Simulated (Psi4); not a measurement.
**CHSe (SMILES [CH]=[Se]): a chain of runs**

Wanted: a structure relaxation (doublet CHSe, UB3LYP-D3(BJ)/def2-SVP), then a single-point energy (singlet CHSe+, B3LYP-D3(BJ)/def2-SVP), then a geometry optimisation (singlet CHSe+, B3LYP-D3(BJ)/def2-SVP), then a single-point energy (doublet CHSe, UB3LYP-D3(BJ)/def2-SVP) of CHSe. 

Program for the calculation: Psi4 1.11.

## (1) The system as given

The species is CHSe (3 atoms), meant as a doublet with charge 0. As SMILES, `[CH]=[Se]`. Geometry: a GFN2-xTB relaxation, a rough one for these elements and not checked as a minimum. The run starts from this shape.

Bond lengths: C1–Se2 1.695 Å, C1–H3 1.077 Å. Angles: Se2–C1–H3 129.0°.

## (2) A structure relaxation at UB3LYP-D3(BJ)/def2-SVP (density fitting) (run 1)

calc.inp

```
memory 1600 MB

molecule molecule1 {
  0 2
  C
  Se 1 r2
  H 1 r3 2 a3

  r2 = 1.695243
  r3 = 1.077247
  a3 = 129.01108
}

set {
  basis def2-SVP
  reference uks
}

e = opt("b3lyp-d3(bj)")
```

On the command line:

```
$ psi4 -n 1 calc.inp calc.out
```

calc.out:

```text
[...]
  Running in cs symmetry.
[...]
  Nuclear repulsion =   73.776119784973162
[...]
  Multiplicity = 2
[...]
  Nalpha       = 21
  Nbeta        = 20
[...]
    Number of basis functions: 51
[...]
   @DF-UKS iter   1: -2439.27965611158561   -2.07204e+00   4.70431e-02 DIIS/ADIIS
[...]
   @DF-UKS iter   9: -2439.87464662868842    0.00000e+00   3.83554e-09 DIIS
[...]
   @S^2 Observed:                7.566123386E-01
[...]
  @DF-UKS Final Energy: -2439.87464662868842
   => Energetics <=
    Nuclear Repulsion Energy =             73.1574294427500007
    One-Electron Energy =               -3539.8119535638888919
    Two-Electron Energy =                1101.5032981096701405
    DFT Exchange-Correlation Energy =     -74.7206940872270735
    Empirical Dispersion Energy =          -0.0027265299926221
    VV10 Nonlocal Energy =                  0.0000000000000000
    Total Energy =                      -2439.8746466286884242
[...]
  -Total Gradient:
     Atom            X                  Y                   Z
    ------   -----------------  -----------------  -----------------
       1        0.000013542839    -0.000010450970     0.000000000000
       2        0.000004945432     0.000005791115     0.000000000000
       3       -0.000007026830     0.000005950631     0.000000000000
[...]
    Final optimized geometry and variables:
    Molecular point group: cs
    Full point group: Cs
    Geometry (in Angstrom), charge = 0, multiplicity = 2:
    C
    SE            1          r2
    H             1          r3      2          a3
    a3        =  131.5097109580
    r2        =    1.7060081770
    r3        =    1.1011678489
    Psi4 run time: 0:00:09.84
[...]
```

Standard output:

```text
Optimizer: Optimization complete!
```

Run time: 11 s. Hardware: 1 thread of AMD EPYC 9R45 (Zen 5), shared host; peak memory 0.33 GiB.

The path in brief:

```csv
step,energy from the first frame kept (eV),largest force (eV/Å)
0,0.0000,0.8893
1,-0.0157,0.1298
2,-0.0160,0.0299
3,-0.0161,0.0116
4,-0.0161,0.0009
```

After the run. Bond lengths: C1–Se2 1.706 Å, C1–H3 1.101 Å. Angles: Se2–C1–H3 131.5°.

## (3) The singlet cation: a single-point energy at B3LYP-D3(BJ)/def2-SVP (density fitting) (run 2)

job.in

```
memory 1.6 GB

molecule {
  1 1
  C     -0.368936     0.173572    -0.180171
  Se     1.051951     0.632407     0.645066
  H     -0.742264    -0.812475    -0.497834
}

set basis def2-SVP
set reference rks

energy('b3lyp-d3bj')
```

On the command line:

```
$ psi4 -i job.in -o job.out -n 1
```

job.out:

```text
[...]
  Running in cs symmetry.
[...]
  Nuclear repulsion =   73.157408405966308
[...]
  Multiplicity = 1
[...]
  Nalpha       = 20
  Nbeta        = 20
[...]
    Number of basis functions: 51
[...]
   @DF-RKS iter   1: -2439.05179028048406   -1.86649e+00   4.60156e-02 ADIIS/DIIS
[...]
   @DF-RKS iter  10: -2439.56151870421218   -2.83262e-09   3.15805e-07 DIIS
[...]
  @DF-RKS Final Energy: -2439.56151870421218
   => Energetics <=
    Nuclear Repulsion Energy =             73.1574084059663079
    One-Electron Energy =               -3526.7477991238993127
    Two-Electron Energy =                1088.4705566750585604
    DFT Exchange-Correlation Energy =     -74.4389581314331394
    Empirical Dispersion Energy =          -0.0027265299046595
    VV10 Nonlocal Energy =                  0.0000000000000000
    Total Energy =                      -2439.5615187042121761
[...]
 Multipole Moments:
 ------------------------------------------------------------------------------------
     Multipole            Electronic (a.u.)      Nuclear  (a.u.)        Total (a.u.)
 ------------------------------------------------------------------------------------
 L = 1.  Multiply by 2.5417464519 to convert [e a0] to [Debye]
 Dipole X            :          3.7249594           -4.4163796           -0.6914202
 Dipole Y            :          1.5099504           -2.1390162           -0.6290658
 Dipole Z            :          0.0000000            0.0000000            0.0000000
 Magnitude           :                                                    0.9347651
[...]
```

It took 3.3 s on 1 thread of AMD EPYC 9R45 (Zen 5), shared host; peak memory 0.3 GiB.

## (4) The singlet cation: a structure relaxation at B3LYP-D3(BJ)/def2-SVP (density fitting) (run 3)

job.inp

```
memory 1.6 GB

molecule geom {
  1 1
  C     -0.69718800     0.32800354    -0.34047385
  Se     1.98789929     1.19507603     1.21899807
  H     -1.40267567    -1.53535523    -0.94076992
  units au
  symmetry c1
}

set globals {
  basis def2-SVP
}

opt('b3lyp-d3(bj)')
print_variables()
```

On the command line:

```
$ psi4 job.inp job.out -n 1
```

job.out:

```text
[...]
  Running in c1 symmetry.
[...]
  Nuclear repulsion =   73.157408310718708
[...]
  Multiplicity = 1
[...]
  Nalpha       = 20
  Nbeta        = 20
[...]
    Number of basis functions: 51
[...]
   @DF-RKS iter   1: -2439.05178980814298   -1.86648e+00   3.51884e-02 DIIS/ADIIS
[...]
   @DF-RKS iter   6: -2439.59218475186617   -1.27329e-11   4.06604e-09 DIIS
[...]
    Orbital Energies [Eh]
    ---------------------
    Doubly Occupied:
       1A   -454.177833     2A    -58.393906     3A    -52.460686
       4A    -52.460686     5A    -52.460058     6A    -10.575168
       7A     -8.158208     8A     -6.101320     9A     -6.100796
      10A     -6.100796    11A     -2.456457    12A     -2.453619
      13A     -2.453619    14A     -2.453083    15A     -2.453080
      16A     -1.092633    17A     -0.864442    18A     -0.716276
      19A     -0.609871    20A     -0.609871
[...]
  @DF-RKS Final Energy: -2439.59218475186617
   => Energetics <=
    Nuclear Repulsion Energy =             76.3919795322546378
    One-Electron Energy =               -3533.3104153721410512
    Two-Electron Energy =                1091.8099004573894035
    DFT Exchange-Correlation Energy =     -74.4809499110288442
    Empirical Dispersion Energy =          -0.0026994583397694
    VV10 Nonlocal Energy =                  0.0000000000000000
    Total Energy =                      -2439.5921847518661707
[...]
  -Total Gradient:
     Atom            X                  Y                   Z
    ------   -----------------  -----------------  -----------------
       1        0.000000000220    -0.000000000000     0.000007182810
       2       -0.000000000066     0.000000000000     0.000011437729
       3       -0.000000000156    -0.000000000000     0.000001936636
[...]
```

The script printed:

```text
Optimizer: Optimization complete!
```

It took 9 s on 1 thread of AMD EPYC 9R45 (Zen 5), shared host; peak memory 0.33 GiB.

Steps, from the record of the run:

```
step  energy from the first frame kept (eV)  largest force (eV/Å)
   0                                 0.0000                4.7120
   1                                -0.5279                1.6439
   2                                -0.8117                1.1556
   3                                -0.8342                0.1594
   4                                -0.8345                0.0290
   5                                -0.8345                0.0006
```

After the run. Bond lengths: C1–Se2 1.615 Å, C1–H3 1.097 Å. Angles: Se2–C1–H3 180.0°.

## (5) The energy at UB3LYP-D3(BJ)/def2-SVP (density fitting) (run 4)

chse.dat

```
memory 1.6 GB

molecule geom {
  0 2
  C      2.83963854     1.31845436    -1.27998898
  Se     1.39091213     1.00770213     1.38719693
  H      3.82369641     1.52953488    -3.09169210
  units au
}

set {
  reference uks
}

result = energy('b3lyp-d3bj2b/def2-SVP')
```

On the command line:

```
$ psi4 -n 1 chse.dat chse.out
```

chse.out:

```text
[...]
  Running in c1 symmetry.
[...]
  Nuclear repulsion =   76.392016720327405
[...]
  Multiplicity = 2
[...]
  Nalpha       = 21
  Nbeta        = 20
[...]
    Number of basis functions: 51
[...]
   @DF-UKS iter   1: -2439.24831823850764   -1.92428e+00   3.61351e-02 DIIS/ADIIS
[...]
   @DF-UKS iter  10: -2439.85830471478494   -4.60236e-08   4.30287e-07 DIIS
[...]
   @S^2 Observed:                7.558764805E-01
[...]
  @DF-UKS Final Energy: -2439.85830471478494
   => Energetics <=
    Nuclear Repulsion Energy =             76.3920167203274048
    One-Electron Energy =               -3546.3558016711795062
    Two-Electron Energy =                1104.8650252110815018
    DFT Exchange-Correlation Energy =     -74.7568455164943231
    Empirical Dispersion Energy =          -0.0026994585199970
    VV10 Nonlocal Energy =                  0.0000000000000000
    Total Energy =                      -2439.8583047147849356
[...]
 Multipole Moments:
 ------------------------------------------------------------------------------------
     Multipole            Electronic (a.u.)      Nuclear  (a.u.)        Total (a.u.)
 ------------------------------------------------------------------------------------
 L = 1.  Multiply by 2.5417464519 to convert [e a0] to [Debye]
 Dipole X            :         -0.0000003            0.0000006            0.0000003
 Dipole Y            :          0.0000001           -0.0000001           -0.0000000
 Dipole Z            :          4.7596281           -4.9974364           -0.2378084
 Magnitude           :                                                    0.2378084
[...]
```

Wall time 3.3 s (1 thread of AMD EPYC 9R45 (Zen 5), shared host); peak memory 0.3 GiB.

## (6) Outcome

```
                                                               quantity           value
                 run 1, UB3LYP-D3(BJ)/def2-SVP: total energy at the end  -2439.87465 Eh
                           run 1, UB3LYP-D3(BJ)/def2-SVP: dipole moment          1.00 D
      run 1, UB3LYP-D3(BJ)/def2-SVP: HOMO energy (highest over α and β)        -5.59 eV
       run 1, UB3LYP-D3(BJ)/def2-SVP: LUMO energy (lowest over α and β)        -2.81 eV
                       run 1, UB3LYP-D3(BJ)/def2-SVP: dispersion energy    -7.16 kJ/mol
                                    run 1, UB3LYP-D3(BJ)/def2-SVP: ⟨S²⟩           0.757
                                    singlet cation, run 2: total energy  -2439.56152 Eh
                                     singlet cation, run 2: HOMO energy       -16.26 eV
                                     singlet cation, run 2: LUMO energy       -11.38 eV
                                   singlet cation, run 2: HOMO–LUMO gap         4.88 eV
                               singlet cation, run 2: dispersion energy    -7.16 kJ/mol
                         singlet cation, run 3: total energy at the end  -2439.59218 Eh
                                     singlet cation, run 3: HOMO energy       -16.60 eV
                                     singlet cation, run 3: LUMO energy       -10.10 eV
                                   singlet cation, run 3: HOMO–LUMO gap         6.50 eV
                               singlet cation, run 3: dispersion energy    -7.09 kJ/mol
                            run 4, UB3LYP-D3(BJ)/def2-SVP: total energy  -2439.85830 Eh
                           run 4, UB3LYP-D3(BJ)/def2-SVP: dipole moment          0.60 D
      run 4, UB3LYP-D3(BJ)/def2-SVP: HOMO energy (highest over α and β)        -4.34 eV
       run 4, UB3LYP-D3(BJ)/def2-SVP: LUMO energy (lowest over α and β)        -2.41 eV
                       run 4, UB3LYP-D3(BJ)/def2-SVP: dispersion energy    -7.09 kJ/mol
                                    run 4, UB3LYP-D3(BJ)/def2-SVP: ⟨S²⟩           0.756
adiabatic ionisation energy (to the singlet cation, no zero-point term)        7.686 eV
```

What this shows: The adiabatic ionisation energy (to the singlet cation, no zero-point term) is 7.69 eV (742 kJ/mol). The optimisation (run 1, UB3LYP-D3(BJ)/def2-SVP) took 5 steps and changed the energy by -0.016 eV. The optimisation (singlet cation, run 3) took 6 steps and changed the energy by -0.834 eV.
